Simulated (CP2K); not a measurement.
# CH3NOSi (SMILES O[SiH]1C=N1): AM1, part 2 of 2

CP2K 2026.2.

**3. The triplet at the same level**

The input, molecule.xyz:

```xyz
7

O     -0.795380     1.050730    -1.142160
Si    -0.012640     0.585910     0.201110
C      0.837940    -1.025610     0.305630
N     -0.320500    -1.044530     0.879160
H     -1.549940     0.562650    -1.464900
H      0.309560     1.714790     1.018020
H      1.530960    -1.843960     0.203130
```

The input, job.inp:

```
&GLOBAL
   PROJECT job
   RUN_TYPE ENERGY
   PRINT_LEVEL MEDIUM
&END GLOBAL

&FORCE_EVAL
   METHOD QUICKSTEP
   &DFT
      MULTIPLICITY 3
      UKS T
      &QS
         METHOD AM1
         EPS_DEFAULT 1.0E-10
         &SE
            &COULOMB
               CUTOFF [angstrom] 50
               RC_RANGE [angstrom] 0
            &END COULOMB
            &EXCHANGE
               CUTOFF [angstrom] 50
               RC_RANGE [angstrom] 0
            &END EXCHANGE
         &END SE
      &END QS
      &POISSON
         PERIODIC NONE
         POISSON_SOLVER ANALYTIC
      &END POISSON
      &SCF
         SCF_GUESS ATOMIC
         EPS_SCF 1.0E-06
         MAX_SCF 100
         ADDED_MOS 8
         &DIAGONALIZATION
            ALGORITHM STANDARD
         &END DIAGONALIZATION
         &MIXING
            METHOD DIRECT_P_MIXING
            ALPHA 0.4
         &END MIXING
      &END SCF
      &PRINT
         &MOMENTS
            PERIODIC F
            REFERENCE COM
            MAX_MOMENT 1
         &END MOMENTS
         &MO ON
            ENERGIES T
            OCCUPATION_NUMBERS T
            NDIGITS 6
            &EACH
               QS_SCF 0
            &END EACH
            ADD_LAST NUMERIC
         &END MO
         &HIRSHFELD OFF
         &END HIRSHFELD
      &END PRINT
   &END DFT
   &SUBSYS
      &CELL
         ABC 13.1 13.6 12.5
         PERIODIC NONE
      &END CELL
      &TOPOLOGY
         COORD_FILE_NAME molecule.xyz
         COORD_FILE_FORMAT XYZ
         &CENTER_COORDINATES
         &END CENTER_COORDINATES
      &END TOPOLOGY
   &END SUBSYS
&END FORCE_EVAL
```

Command:

```
$ OMP_NUM_THREADS=1 cp2k.psmp job.inp > job.out
```

Output:

```text
CP2K| version string:                                       CP2K version 2026.2
 CP2K| Input file name                                                   job.inp

 GLOBAL| Basis set file name                                           BASIS_SET
 GLOBAL| Potential file name                                           POTENTIAL
 GLOBAL| Coordinate file name                                       molecule.xyz
 GLOBAL| Method name                                                        CP2K
 GLOBAL| Project name                                                        job
 GLOBAL| Run type                                                         ENERGY
 GLOBAL| FFT library                                                       FFTW3
 GLOBAL| Diagonalization library                                       ScaLAPACK
 GLOBAL| Global print level                                               MEDIUM
 GLOBAL| Total number of message passing processes                             1
 GLOBAL| Number of threads for this process                                    1
 GLOBAL| CPU model name                                                  UNKNOWN

 CELL| Volume [angstrom^3]:                                          2227.000000
 CELL| Vector a [angstrom]:      13.100     0.000     0.000   |a| =    13.100000
 CELL| Vector b [angstrom]:       0.000    13.600     0.000   |b| =    13.600000
 CELL| Vector c [angstrom]:       0.000     0.000    12.500   |c| =    12.500000
 CELL| Angle (b,c), alpha [degree]:                                    90.000000
 CELL| Angle (a,c), beta  [degree]:                                    90.000000
 CELL| Angle (a,b), gamma [degree]:                                    90.000000
 CELL| Numerically orthorhombic:                                             YES
 CELL| Periodicity                                                          NONE

 GENERATE|  Preliminary Number of Bonds generated:                             0
 GENERATE|  Achieved consistency in connectivity generation.

                                   2008 - 2015

 SEMIEMPIRICAL|                             Coulomb Integral cutoff/taper values
 SEMIEMPIRICAL| Cutoff [a.u.]                                             94.486
 SEMIEMPIRICAL| Taper  [a.u.]                                             94.486
 SEMIEMPIRICAL| Range  [a.u.]                                              0.000

 SEMIEMPIRICAL|                            Exchange Integral cutoff/taper values
 SEMIEMPIRICAL| Cutoff [a.u.]                                             94.486
 SEMIEMPIRICAL| Taper  [a.u.]                                             94.486
 SEMIEMPIRICAL| Range  [a.u.]                                              0.000

 *** WARNING in qs_environment.F:2210 :: More added MOs requested than     ***
 *** available. The full set of unoccupied MOs will be used. Use           ***
 *** 'ADDED_MOS -1' to always use all available MOs and to get rid of this ***
 *** warning.                                                              ***

 ATOMIC KIND INFORMATION

  1. Atomic kind: O                                     Number of atoms:       1

     Orbital Basis Set                                             Oxygen_STO-6G

       Number of orbital shell sets:                                           2
       Number of orbital shells:                                               2
       Number of primitive Cartesian functions:                               12
       Number of Cartesian basis functions:                                    4
       Number of spherical basis functions:                                    4
       Norm type:                                                              2

     AE Potential information for                                         Oxygen
       Gaussian exponent of the core charge distribution:               3.753049
       Electronic configuration (s p d ...):                       2   4   0   0

  2. Atomic kind: Si                                    Number of atoms:       1

     Orbital Basis Set                                            Silicon_STO-6G

       Number of orbital shell sets:                                           2
       Number of orbital shells:                                               2
       Number of primitive Cartesian functions:                               12
       Number of Cartesian basis functions:                                    4
       Number of spherical basis functions:                                    4
       Norm type:                                                              2

     AE Potential information for                                        Silicon
       Gaussian exponent of the core charge distribution:               1.623245
       Electronic configuration (s p d ...):                       2   2   0   0

  3. Atomic kind: C                                     Number of atoms:       1

     Orbital Basis Set                                             Carbon_STO-6G

       Number of orbital shell sets:                                           2
       Number of orbital shells:                                               2
       Number of primitive Cartesian functions:                               12
       Number of Cartesian basis functions:                                    4
       Number of spherical basis functions:                                    4
       Norm type:                                                              2

[... 110 lines left out ...]
  Step     Update method      Time    Convergence         Total energy    Change
[... 39 lines left out ...]
  *** SCF run converged in    37 steps ***

  Core-core repulsion energy [eV]:                           1200.02687729077184
  Core Hamiltonian energy [eV]:                             -1278.46935793344960
  Two-electron integral energy [eV]:                        -1397.53159272836183
  Electronic energy [eV]:                                   -1977.23515429763074

  Total energy [eV]:                                         -777.20827700685868

  Atomic reference energy [eV]:                               778.88574108324440
  Heat of formation [kcal/mol]:                                38.68324363465084

 MO| ALPHA EIGENVALUES AND OCCUPATION NUMBERS
 MO|
 MO|  Index      Eigenvalue [a.u.]        Eigenvalue [eV]             Occupation
 MO|      1              -1.369214             -37.258216               1.000000
 MO|      2              -1.326028             -36.083044               1.000000
 MO|      3              -0.797062             -21.689151               1.000000
[... 15 lines of this table left out ...]
 MO|     19               0.207195               5.638068               0.000000
 MO| Sum:                                                              12.000000
 MO| E(Fermi):           -0.277650 a.u.         -7.555247 eV
 MO| Band gap:            0.280758 a.u.          7.639815 eV

 MO| BETA EIGENVALUES AND OCCUPATION NUMBERS
 MO|
 MO|  Index      Eigenvalue [a.u.]        Eigenvalue [eV]             Occupation
 MO|      1              -1.366158             -37.175041               1.000000
 MO|      2              -1.270445             -34.570564               1.000000
 MO|      3              -0.725944             -19.753938               1.000000
[... 14 lines of this table left out ...]
 MO|     18               0.217280               5.912481               0.000000
 MO| Sum:                                                              10.000000
 MO| E(Fermi):           -0.390623 a.u.        -10.629402 eV
 MO| Band gap:            0.332695 a.u.          9.053086 eV

 POPULATION ANALYSIS

 # Atom  Element  Kind  Atomic population (alpha,beta)   Net charge  Spin moment
      1     O        1           3.330071     3.302549    -0.632621     0.027522
      2     Si       2           1.412253     1.170819     1.416929     0.241434
      3     C        3           2.750159     1.911745    -0.661904     0.838414
      4     N        4           3.152091     2.220623    -0.372714     0.931468
      5     H        5           0.366875     0.362442     0.270683     0.004432
      6     H        5           0.597137     0.631270    -0.228406    -0.034133
      7     H        5           0.391415     0.400551     0.208033    -0.009136
 # Total charge and spin        12.000000    10.000000    -0.000000

 SE_DIPOLE| Dipole type                                             non-periodic
 SE_DIPOLE| Moment [a.u.]           0.25675259      -0.72142458       0.36145407
 SE_DIPOLE| Moment [Debye]          0.65259992      -1.83367821       0.91872451
 SE_DIPOLE| Derivative [a.u.]       0.00000000       0.00000000       0.00000000

 ENERGY| Total FORCE_EVAL ( QS ) energy [hartree]            -28.561879877329304

 MEMORY| Estimated peak process memory [MiB]                                 138

 -------------------------------------------------------------------------------
 ----                             MULTIGRID INFO                            ----
 -------------------------------------------------------------------------------
 total grid count     :          2970              cutoff [a.u.]            1.00

 -------------------------------------------------------------------------------
 -                                                                             -
 -                                T I M I N G                                  -
 -                                                                             -
 -------------------------------------------------------------------------------
 SUBROUTINE                       CALLS  ASD         SELF TIME        TOTAL TIME
                                MAXIMUM       AVERAGE  MAXIMUM  AVERAGE  MAXIMUM
 CP2K                                 1  1.0    0.004    0.004    0.146    0.146
 qs_energies                          1  2.0    0.000    0.000    0.132    0.132
 scf_env_do_scf                       1  3.0    0.000    0.000    0.130    0.130
 scf_env_do_scf_inner_loop           37  4.0    0.003    0.003    0.130    0.130
 qs_scf_new_mos                      37  5.0    0.001    0.001    0.095    0.095
 calculate_dm_sparse                 74  6.0    0.001    0.001    0.062    0.062
 cp_dbcsr_plus_fm_fm_t               74  7.0    0.001    0.001    0.061    0.061
 dbcsr_multiply_generic              74  8.0    0.003    0.003    0.046    0.046
 qs_ks_update_qs_env                 37  5.0    0.000    0.000    0.026    0.026
 rebuild_ks_matrix                   37  6.0    0.000    0.000    0.024    0.024
 build_se_fock_matrix                37  7.0    0.001    0.001    0.024    0.024
 make_m2s                           148  9.0    0.002    0.002    0.023    0.023
 build_fock_matrix_coulomb           37  8.0    0.004    0.004    0.018    0.018
 dbcsr_finalize                    1277 10.3    0.004    0.004    0.014    0.014
 qs_diis_b_step                      36  6.0    0.001    0.001    0.013    0.013
 -------------------------------------------------------------------------------

 -------------------------------------------------------------------------------
```

Wall time 0.57 s (1 thread of Arm Neoverse N1, shared host); peak memory 0.14 GiB.

**4. Outcome**

The summary covers parts 1 to 2.

At AM1:

| quantity | value |
| --- | --- |
| singlet: total energy | -28.62356 Eh |
| singlet: dipole moment | 1.06 D |
| singlet: HOMO energy | -9.07 eV |
| singlet: LUMO energy | 0.23 eV |
| singlet: HOMO–LUMO gap | 9.30 eV |
| singlet: heat of formation | 0.0 kcal/mol |
| triplet: total energy | -28.56188 Eh |
| triplet: dipole moment | 2.15 D |
| triplet: HOMO energy (highest over α and β) | -7.56 eV |
| triplet: LUMO energy (lowest over α and β) | -1.58 eV |
| triplet: heat of formation | 38.7 kcal/mol |
| vertical energy of the triplet above the singlet | 1.678 eV |

In words: At this shape the triplet lies 1.68 eV (39 kcal/mol) above the singlet.
